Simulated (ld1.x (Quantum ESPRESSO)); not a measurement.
# Pseudopotential generation for Au: TM, PBEsol

Task: generate the file, and judge it by its errors in other configurations, its logarithmic derivatives, its ghosts and its cutoff.

Method: ld1.x (Quantum ESPRESSO) 7.5, PBEsol, scalar-relativistic.

### 1 The design

The settings as typed:

```json
{"element": "gold (Au, Z = 79)", "type": "norm-conserving Troullier–Martins (Kleinman–Bylander form)", "frozen core": "[Xe] 4f14", "valence charge": "11", "reference configuration": "5d9 6s2 6p0", "partial waves": "6s (bound): rc 2.45 bohr; 6p (bound, empty): rc 3.00 bohr; 5d (bound): rc 1.20 bohr", "local potential": "all-electron potential smoothed inside 1.50 bohr (lloc = -1)", "core correction": "Bessel-smoothed model core, default radius (core density twice the valence density)"}
```

### 2 The generation run

File Au.in:

```
 &input
   title='Au', zed=79., rel=1, dft='PBESOL', iswitch=3,
   config='[Xe] 4f14 5d9 6s2 6p0',
   nld=3, rlderiv=3.25, eminld=-3.0, emaxld=5.0, deld=0.02
 /
 &inputp
   pseudotype=2, tm=.true., lloc=-1, rcloc=1.50,
   nlcc=.true., new_core_ps=.true.,
   file_pseudopw='Au.UPF', file_wfcaegen='ae.wfc', file_wfcncgen='nc.wfc', file_beta='beta', file_chi='chi'
 /
3
6S  1  0   2.00   0.00  2.45  2.45  0.0
6P  2  1   0.00   0.00  3.00  3.00  0.0
5D  3  2   9.00   0.00  1.20  1.20  0.0
 &test
   configts(1)='5d9 6s2 6p0'
 /
```

Started as:

```sh
$ ld1.x < Au.in > Au.out
```

Output in Au.out (without the banner and most projector matrices):

```text
     Program LD1 v.7.5
     --------------------------- All-electron run ----------------------------

     Au
     scalar relativistic calculation

     atomic number is 79.00
     dft =PBESOL   lsd =0 sic =0 latt =0  beta=0.20 tr2=1.0E-14
     Exchange-correlation= PBESOL
                           (   1   4  10   8   0   0   0)
     mesh =1279 r(mesh) = 100.03820 a.u. xmin = -7.00 dx = 0.01250
     1 Ry =  13.60569312 eV, c = 137.03599908

     n l     nl                  e(Ry)          e(Ha)          e(eV)
     1 0     1S 1( 2.00)     -5935.9758     -2967.9879    -80763.0656
     2 0     2S 1( 2.00)     -1047.5348      -523.7674    -14252.4374
     2 1     2P 1( 6.00)      -905.6060      -452.8030    -12321.3978
     3 0     3S 1( 2.00)      -247.4009      -123.7005     -3366.0611
     3 1     3P 1( 6.00)      -206.2450      -103.1225     -2806.1056
     4 0     4S 1( 2.00)       -53.8468       -26.9234      -732.6232
     4 1     4P 1( 6.00)       -40.3532       -20.1766      -549.0331
     3 2     3D 1(10.00)      -162.3017       -81.1508     -2208.2267
     5 0     5S 1( 2.00)        -8.1842        -4.0921      -111.3524
     5 1     5P 1( 6.00)        -4.5974        -2.2987       -62.5508
     4 2     4D 1(10.00)       -24.1656       -12.0828      -328.7900
     4 3     4F 1(14.00)        -6.1905        -3.0953       -84.2262
     5 2     5D 1( 9.00)        -0.6594        -0.3297        -8.9718
     6 0     6S 1( 2.00)        -0.4932        -0.2466        -6.7107
     6 1     6P 1( 0.00)        -0.0774        -0.0387        -1.0532

     final scf error:  7.7E-15 reached in  30 iterations

     Etot =  -38013.107863 Ry,  -19006.553931 Ha, -517194.680231 eV

     Ekin =   42540.512347 Ry,   21270.256173 Ha,  578793.156282 eV
     Encl =  -94594.518881 Ry,  -47297.259440 Ha,-1287023.995010 eV
     Eh   =   14754.635579 Ry,    7377.317789 Ha,  200747.043824 eV
     Exc  =    -713.736907 Ry,    -356.868454 Ha,   -9710.885327 eV

     normalization and overlap integrals

     s(1S/1S) =  1.000000  <r> =   0.0169  <r2> =    0.0004  r(max) =   0.0104
     s(2S/2S) =  1.000000  <r> =   0.0711  <r2> =    0.0060  r(max) =   0.0604
     s(2P/2P) =  1.000000  <r> =   0.0643  <r2> =    0.0050  r(max) =   0.0501
     s(3S/3S) =  1.000000  <r> =   0.1839  <r2> =    0.0387  r(max) =   0.1704
     s(3P/3P) =  1.000000  <r> =   0.1852  <r2> =    0.0398  r(max) =   0.1683
     s(4S/4S) =  1.000000  <r> =   0.4071  <r2> =    0.1870  r(max) =   0.3841
     s(4P/4P) =  1.000000  <r> =   0.4337  <r2> =    0.2138  r(max) =   0.4038
     s(3D/3D) =  1.000000  <r> =   0.1677  <r2> =    0.0329  r(max) =   0.1378
     s(5S/5S) =  1.000000  <r> =   0.9252  <r2> =    0.9604  r(max) =   0.8441
     s(5P/5P) =  1.000000  <r> =   1.0688  <r2> =    1.2925  r(max) =   0.9565
     s(4D/4D) =  1.000000  <r> =   0.4585  <r2> =    0.2429  r(max) =   0.4088
     s(4F/4F) =  1.000000  <r> =   0.4986  <r2> =    0.3013  r(max) =   0.3746
     s(5D/5D) =  1.000000  <r> =   1.5645  <r2> =    2.9327  r(max) =   1.1979
     s(6S/6S) =  1.000000  <r> =   2.7434  <r2> =    8.6479  r(max) =   2.2661
     s(6P/6P) =  1.000000  <r> =   4.5597  <r2> =   25.1688  r(max) =   3.3386

     ------------------------ End of All-electron run ------------------------

     --------------------- Generating NC pseudopotential ---------------------

      Generating local potential from pseudized AE potential:
      Matching radius rcloc =   1.5000

      Local pseudo, rcloc= 1.500 Estimated cut-off energy=    11.33 Ry

      Computing core charge for nlcc:

       r > 1.04 : true rho core
      Core charge pseudized with two Bessel functions
      Integrated core pseudo-charge :  19.06

      Wfc   6S  rcut= 2.473  Using Troullier-Martins method

      Wfc   6P  rcut= 3.021  Using Troullier-Martins method

      Wfc   5D  rcut= 1.198  Using Troullier-Martins method

     ------------------- End of pseudopotential generation -------------------

     [... the all-electron block is printed once more ...]


     Computing logarithmic derivative in   3.23595
     Computing logarithmic derivative in   3.23595
     Computing the partial wave expansion
     R is outside the sphere for l=    0 j= 0.00
     R is outside the sphere for l=    1 j= 0.00
     R is outside the sphere for l=    2 j= 0.00

     ---------------------- Testing the pseudopotential ----------------------

     Au
     scalar relativistic calculation

     atomic number is 79.00   valence charge is 11.00
     dft =PBESOL   lsd =0 sic =0 latt =0  beta=0.20 tr2=1.0E-14
     mesh =1279 r(mesh) = 100.03820 xmin = -7.00 dx = 0.01250

     n l     nl             e AE (Ry)        e PS (Ry)    De AE-PS (Ry)
     3 2     5D   1( 9.00)       -0.65941       -0.65938       -0.00004
     1 0     6S   1( 2.00)       -0.49323       -0.49323        0.00000
     2 1     6P   1( 0.00)       -0.07741       -0.07741       -0.00000

     eps = 8.4E-15  iter =  5

     Etot =  -38013.107863 Ry,  -19006.553931 Ha, -517194.680231 eV
     Etotps =  -111.077702 Ry,     -55.538851 Ha,   -1511.289133 eV

     Ekin =      46.721319 Ry,      23.360659 Ha,     635.675928 eV
     Encl =    -165.386932 Ry,     -82.693466 Ha,   -2250.203848 eV
     Ehrt =      62.395044 Ry,      31.197522 Ha,     848.927826 eV
     Ecxc =     -58.412550 Ry,     -29.206275 Ha,    -794.743227 eV
     (Ecc =     -43.533379 Ry,     -21.766689 Ha,    -592.301794 eV)
     Epseu=       3.605416 Ry,       1.802708 Ha,      49.054189 eV

     ---------------------- End of pseudopotential test ----------------------
```

Wall time 1.9 s (1 thread of Neoverse-V1, shared host). This counts the later configuration tests of the new file too.

All-electron and pseudo partial waves u(r) = r·R(r), from the program's wave files:

```
r (bohr)    5d AE   5d PS    6s AE   6s PS
   0.150   0.1897  0.0083  -0.1360  0.0182
   0.300  -0.3825  0.0619   0.2007  0.0379
   0.450  -0.2934  0.1844   0.0311  0.0611
   0.600   0.1143  0.3660  -0.2393  0.0896
   0.750   0.4861  0.5680  -0.3222  0.1256
   0.900   0.7270  0.7407  -0.2379  0.1713
   1.050   0.8463  0.8468  -0.0706  0.2283
   1.200   0.8795  0.8795   0.1154  0.2967
   1.350   0.8592  0.8592   0.2850  0.3744
   1.500   0.8094  0.8094   0.4238  0.4560
   1.650   0.7453  0.7453   0.5287  0.5338
   1.800   0.6764  0.6764   0.6024  0.5994
   1.950   0.6081  0.6081   0.6495  0.6468
   2.100   0.5432  0.5432   0.6748  0.6739
   2.250   0.4831  0.4831   0.6830  0.6829
   2.400   0.4283  0.4283   0.6780  0.6780
   2.550   0.3790  0.3790   0.6631  0.6631
   2.700   0.3348  0.3348   0.6409  0.6409
   2.850   0.2955  0.2955   0.6137  0.6137
   3.000   0.2605  0.2605   0.5831  0.5831
   3.150   0.2295  0.2295   0.5505  0.5505
   3.300   0.2021  0.2021   0.5168  0.5168
   3.450   0.1779  0.1779   0.4830  0.4830
   3.600   0.1565  0.1565   0.4496  0.4496
   3.750   0.1377  0.1377   0.4171  0.4171
   3.900   0.1212  0.1212   0.3858  0.3858
```

### 3 Configuration tests

File Au.test.in:

```
 &input
   title='Au', zed=79., rel=1, dft='PBESOL', iswitch=2,
   config='[Xe] 4f14 5d9 6s2 6p0'
 /
 &test
   file_pseudo='Au.UPF', nconf=8,
   configts(1)='5d9 6s2 6p0',
   configts(2)='5d10 6s1 6p0',
   configts(3)='5d10 6s0 6p0',
   configts(4)='5d9 6s0 6p0',
   configts(5)='5d9 6s1 6p1',
   configts(6)='5d9 6s1 6p0',
   configts(7)='5d10 6s0.5 6p0',
   configts(8)='5d10 6s0 6p1'
 /
```

Started as:

```sh
$ ld1.x < Au.test.in > Au.test.out
```

Au.test.out, the pseudopotential blocks, each with the warnings that came before it:

```text
     ---------------------- Testing the pseudopotential ----------------------

     Au
     scalar relativistic calculation

     atomic number is 79.00   valence charge is 11.00
     dft =PBESOL   lsd =0 sic =0 latt =0  beta=0.20 tr2=1.0E-14
     mesh =1279 r(mesh) = 100.03820 xmin = -7.00 dx = 0.01250

     n l     nl             e AE (Ry)        e PS (Ry)    De AE-PS (Ry)
     3 2     5D   1( 9.00)       -0.65941       -0.65938       -0.00004
     1 0     6S   1( 2.00)       -0.49323       -0.49323        0.00000
     2 1     6P   1( 0.00)       -0.07741       -0.07741       -0.00000

     eps = 3.1E-15  iter =  4

     Etot =  -38013.107863 Ry,  -19006.553931 Ha, -517194.680231 eV
     Etotps =  -111.077704 Ry,     -55.538852 Ha,   -1511.289149 eV

     Ekin =      46.721317 Ry,      23.360659 Ha,     635.675905 eV
     Encl =    -165.386932 Ry,     -82.693466 Ha,   -2250.203842 eV
     Ehrt =      62.395044 Ry,      31.197522 Ha,     848.927825 eV
     Ecxc =     -58.412550 Ry,     -29.206275 Ha,    -794.743226 eV
     (Ecc =     -43.533379 Ry,     -21.766689 Ha,    -592.301794 eV)
     Epseu=       3.605416 Ry,       1.802708 Ha,      49.054188 eV

     ---------------------- End of pseudopotential test ----------------------

     ---------------------- Testing the pseudopotential ----------------------

     Au
     [...]
     n l     nl             e AE (Ry)        e PS (Ry)    De AE-PS (Ry)
     3 2     5D   1(10.00)       -0.50724       -0.50434       -0.00290
     1 0     6S   1( 1.00)       -0.42628       -0.42926        0.00298
     2 1     6P   1( 0.00)       -0.05160       -0.05322        0.00162

     eps = 1.0E-16  iter =  9

     Etot =  -38013.230814 Ry,  -19006.615407 Ha, -517196.353070 eV
     Etotps =  -111.197210 Ry,     -55.598605 Ha,   -1512.915122 eV
     dEtot_ae =      -0.122951 Ry
     dEtot_ps =      -0.119507 Ry,   Delta E=      -0.003445 Ry

     [...]
     ---------------------- End of pseudopotential test ----------------------

     ---------------------- Testing the pseudopotential ----------------------

     Au
     [...]
     n l     nl             e AE (Ry)        e PS (Ry)    De AE-PS (Ry)
     3 2     5D   1(10.00)       -1.12868       -1.12414       -0.00454
     1 0     6S   1( 0.00)       -0.97196       -0.97724        0.00528  !
     2 1     6P   1( 0.00)       -0.48608       -0.49096        0.00488

     eps = 2.7E-15  iter =  9

     Etot =  -38012.537066 Ry,  -19006.268533 Ha, -517186.914144 eV
     Etotps =  -110.499150 Ry,     -55.249575 Ha,   -1503.417520 eV
     dEtot_ae =       0.570797 Ry
     dEtot_ps =       0.578554 Ry,   Delta E=      -0.007757 Ry

     [...]
     ---------------------- End of pseudopotential test ----------------------

     Warning: n=2, l=1 expected 0 nodes, found 1
     ---------------------- Testing the pseudopotential ----------------------

     Au
     [...]
     n l     nl             e AE (Ry)        e PS (Ry)    De AE-PS (Ry)
     3 2     5D   1( 9.00)       -2.01124       -2.00876       -0.00247
     1 0     6S   1( 0.00)       -1.67248       -1.67691        0.00443
     2 1     6P   1( 0.00)       -1.06545       -1.06545        0.00000

     eps = 6.9E-15  iter =  7

     Etot =  -38010.976112 Ry,  -19005.488056 Ha, -517165.676280 eV
     Etotps =  -108.941956 Ry,     -54.470978 Ha,   -1482.230822 eV
     dEtot_ae =       2.131751 Ry
     dEtot_ps =       2.135748 Ry,   Delta E=      -0.003997 Ry

     [...]
     ---------------------- End of pseudopotential test ----------------------

     ---------------------- Testing the pseudopotential ----------------------

     Au
     [...]
     n l     nl             e AE (Ry)        e PS (Ry)    De AE-PS (Ry)
     3 2     5D   1( 9.00)       -0.80869       -0.80858       -0.00011
     1 0     6S   1( 1.00)       -0.60217       -0.60256        0.00039
     2 1     6P   1( 1.00)       -0.15298       -0.15298       -0.00000

     eps = 6.0E-15  iter =  8

     Etot =  -38012.675221 Ry,  -19006.337610 Ha, -517188.793837 eV
     Etotps =  -110.644749 Ry,     -55.322374 Ha,   -1505.398500 eV
     dEtot_ae =       0.432642 Ry
     dEtot_ps =       0.432955 Ry,   Delta E=      -0.000313 Ry

     [...]
     ---------------------- End of pseudopotential test ----------------------

     ---------------------- Testing the pseudopotential ----------------------

     Au
     [...]
     n l     nl             e AE (Ry)        e PS (Ry)    De AE-PS (Ry)
     3 2     5D   1( 9.00)       -1.30155       -1.29978       -0.00177
     1 0     6S   1( 1.00)       -1.05805       -1.05939        0.00133
     2 1     6P   1( 0.00)       -0.53816       -0.53922        0.00106

     eps = 2.8E-15  iter =  7

     Etot =  -38012.337452 Ry,  -19006.168726 Ha, -517184.198260 eV
     Etotps =  -110.306448 Ry,     -55.153224 Ha,   -1500.795676 eV
     dEtot_ae =       0.770411 Ry
     dEtot_ps =       0.771256 Ry,   Delta E=      -0.000845 Ry

     [...]
     ---------------------- End of pseudopotential test ----------------------

     ---------------------- Testing the pseudopotential ----------------------

     Au
     [...]
     n l     nl             e AE (Ry)        e PS (Ry)    De AE-PS (Ry)
     3 2     5D   1(10.00)       -0.80784       -0.80413       -0.00370
     1 0     6S   1( 0.50)       -0.69146       -0.69548        0.00401
     2 1     6P   1( 0.00)       -0.25666       -0.25978        0.00312

     eps = 5.7E-15  iter =  7

     Etot =  -38012.952200 Ry,  -19006.476100 Ha, -517192.562334 eV
     Etotps =  -110.916747 Ry,     -55.458373 Ha,   -1509.099220 eV
     dEtot_ae =       0.155663 Ry
     dEtot_ps =       0.160957 Ry,   Delta E=      -0.005294 Ry

     [...]
     ---------------------- End of pseudopotential test ----------------------

     ---------------------- Testing the pseudopotential ----------------------

     Au
     [...]
     n l     nl             e AE (Ry)        e PS (Ry)    De AE-PS (Ry)
     3 2     5D   1(10.00)       -0.66373       -0.65845       -0.00528  !
     1 0     6S   1( 0.00)       -0.54287       -0.54511        0.00224
     2 1     6P   1( 1.00)       -0.13269       -0.13381        0.00112

     eps = 2.6E-15  iter = 12

     Etot =  -38012.838304 Ry,  -19006.419152 Ha, -517191.012703 eV
     Etotps =  -110.803347 Ry,     -55.401673 Ha,   -1507.556334 eV
     dEtot_ae =       0.269558 Ry
     dEtot_ps =       0.274357 Ry,   Delta E=      -0.004798 Ry

     [...]
     ---------------------- End of pseudopotential test ----------------------
```

Energies count from the reference configuration 5d9 6s2 6p0; the error is all-electron less pseudo. A star marks tests that logged a warning.

```tsv
valence configuration	charge	ΔE all-electron (eV)	error AE − PS (meV)
5d10 6s1 6p0	0	-1.673	-47
5d10 6s0 6p0	+1	7.766	-106
5d9 6s0 6p0 *	+2	29.004	-54
5d9 6s1 6p1	0	5.886	-4.3
5d9 6s1 6p0	+1	10.482	-11
5d10 6s0.5 6p0	+0.5	2.118	-72
5d10 6s0 6p1	0	3.668	-65
```

### 4 Logarithmic derivatives

Taken from the files of the generation run. The phase is arctan(r·u′/u) with u = r·R, unwrapped, with energies in Ry. A pole is an energy at which the radial function vanishes at the test radius. The pseudo phase is shifted by a multiple of π to meet the all-electron one at the reference energy. Levels narrower than the energy grid can be missing from the poles. The last column is the largest difference on the grid between −1 and +1 Ry.

| channel | radius (bohr) | reference (Ry) | poles AE | poles PS | window around the reference with phases within 0.05 rad (Ry) | largest difference near zero (rad) |
| --- | --- | --- | --- | --- | --- | --- |
| s | 3.24 | -0.49 | 0.20 | 0.19, 3.90 | below 1.5 | 0.010 |
| p | 3.24 | -0.08 | 1.34 | 1.30 | below 2.5 | 0.004 |
| d | 3.24 | -0.66 | -0.57, 3.32 | -0.57, 3.31 | the whole range | 0.001 |

Phases (rad) along the scan:

```
E (Ry)    s AE    s PS    p AE    p PS
 -3.00   1.368   1.367   1.381   1.384
 -2.52   1.341   1.340   1.360   1.360
 -2.04   1.299   1.298   1.331   1.331
 -1.56   1.219   1.218   1.287   1.287
 -1.08   0.990   0.988   1.209   1.208
 -0.60  -0.527  -0.527   1.023   1.022
 -0.12  -1.438  -1.439   0.238   0.238
  0.36  -1.612  -1.616  -1.126  -1.128
  0.84  -1.708  -1.718  -1.446  -1.450
  1.32  -1.808  -1.838  -1.566  -1.574
  1.80  -1.976  -2.110  -1.643  -1.657
  2.28  -2.486  -3.417  -1.714  -1.745
  2.76  -3.852  -4.377  -1.809  -1.899
  3.24  -4.369  -4.585  -2.001  -2.477
  3.72  -4.529  -4.683  -2.707  -4.112
  4.20  -4.607  -4.759  -4.065  -4.488
  4.68  -4.655  -4.859  -4.428  -4.605
```

### 5 Plane-wave convergence, by spherical Bessel functions

This step uses the generator's waves and projectors in a separate script. Basis: spherical Bessel functions vanishing at 20 bohr, q² up to the cutoff; potential fixed at the reference.

All-electron valence levels (Ry): 6s -0.4932, 6p -0.0774, 5d -0.6594. The lowest levels of each channel (Ry) by cutoff; the last column sums, over occupied levels, occupation times the distance from the level at 400 Ry. A positive value at high cutoff is not a bound level.

```
cutoff (Ry)     s #1     s #2     p #1     p #2     d #1    f #1  Σ f·Δε (mRy)
          8  -2.5812  -0.4863  -0.0770   0.0545   0.0185  0.1156        6115.4
         15  -6.7490  -0.4897  -0.6614  -0.0772  -0.2920  0.1156        3313.3
         30  -9.3648  -0.4931  -2.7328  -0.0774  -0.6326  0.1156         241.3
         45  -9.6453  -0.4932  -3.0846  -0.0774  -0.6586  0.1156           7.0
         70  -9.6855  -0.4932  -3.1382  -0.0774  -0.6592  0.1156           1.9
         80  -9.6862  -0.4932  -3.1399  -0.0774  -0.6593  0.1156           0.8
        100  -9.6865  -0.4932  -3.1404  -0.0774  -0.6594  0.1156           0.4
        400  -9.6866  -0.4932  -3.1405  -0.0774  -0.6594  0.1156           0.0
```

The sum stays within 10 mRy from 45 Ry and within 1 mRy from 80 Ry. The sum leaves out empty levels, which can need more. Ghost test: ghost states, bound below the all-electron valence or empty levels of the same l: s at -131.8 eV, p at -42.7 eV.

### 6 What came out

| quantity | value |
| --- | --- |
| cutoffs for 10 and 1 mRy, occupied levels | 45 Ry and 80 Ry |
| bound ghosts | s at -131.79 eV, p at -42.73 eV |
| largest test error (AE − PS) | -106 meV, for 5d10 6s0 6p0 |
| largest phase difference near zero energy, channels read | 0.010 rad |

**Reading.** It has a bound ghost (s, p), a state that the atom doesn't have, and that rules the file out. By total energies transferability is poor: the largest error is 106 meV on 7.8 eV, for 5d10 6s0 6p0. It counts as of middling hardness, with 45 Ry needed at the looser tolerance. The slowest occupied level is 5d: taken alone it needs 45 Ry to come within 1 mRy, against 21 Ry for 6s. Near zero energy the phases of the channels with partial waves agree within 0.010 rad.
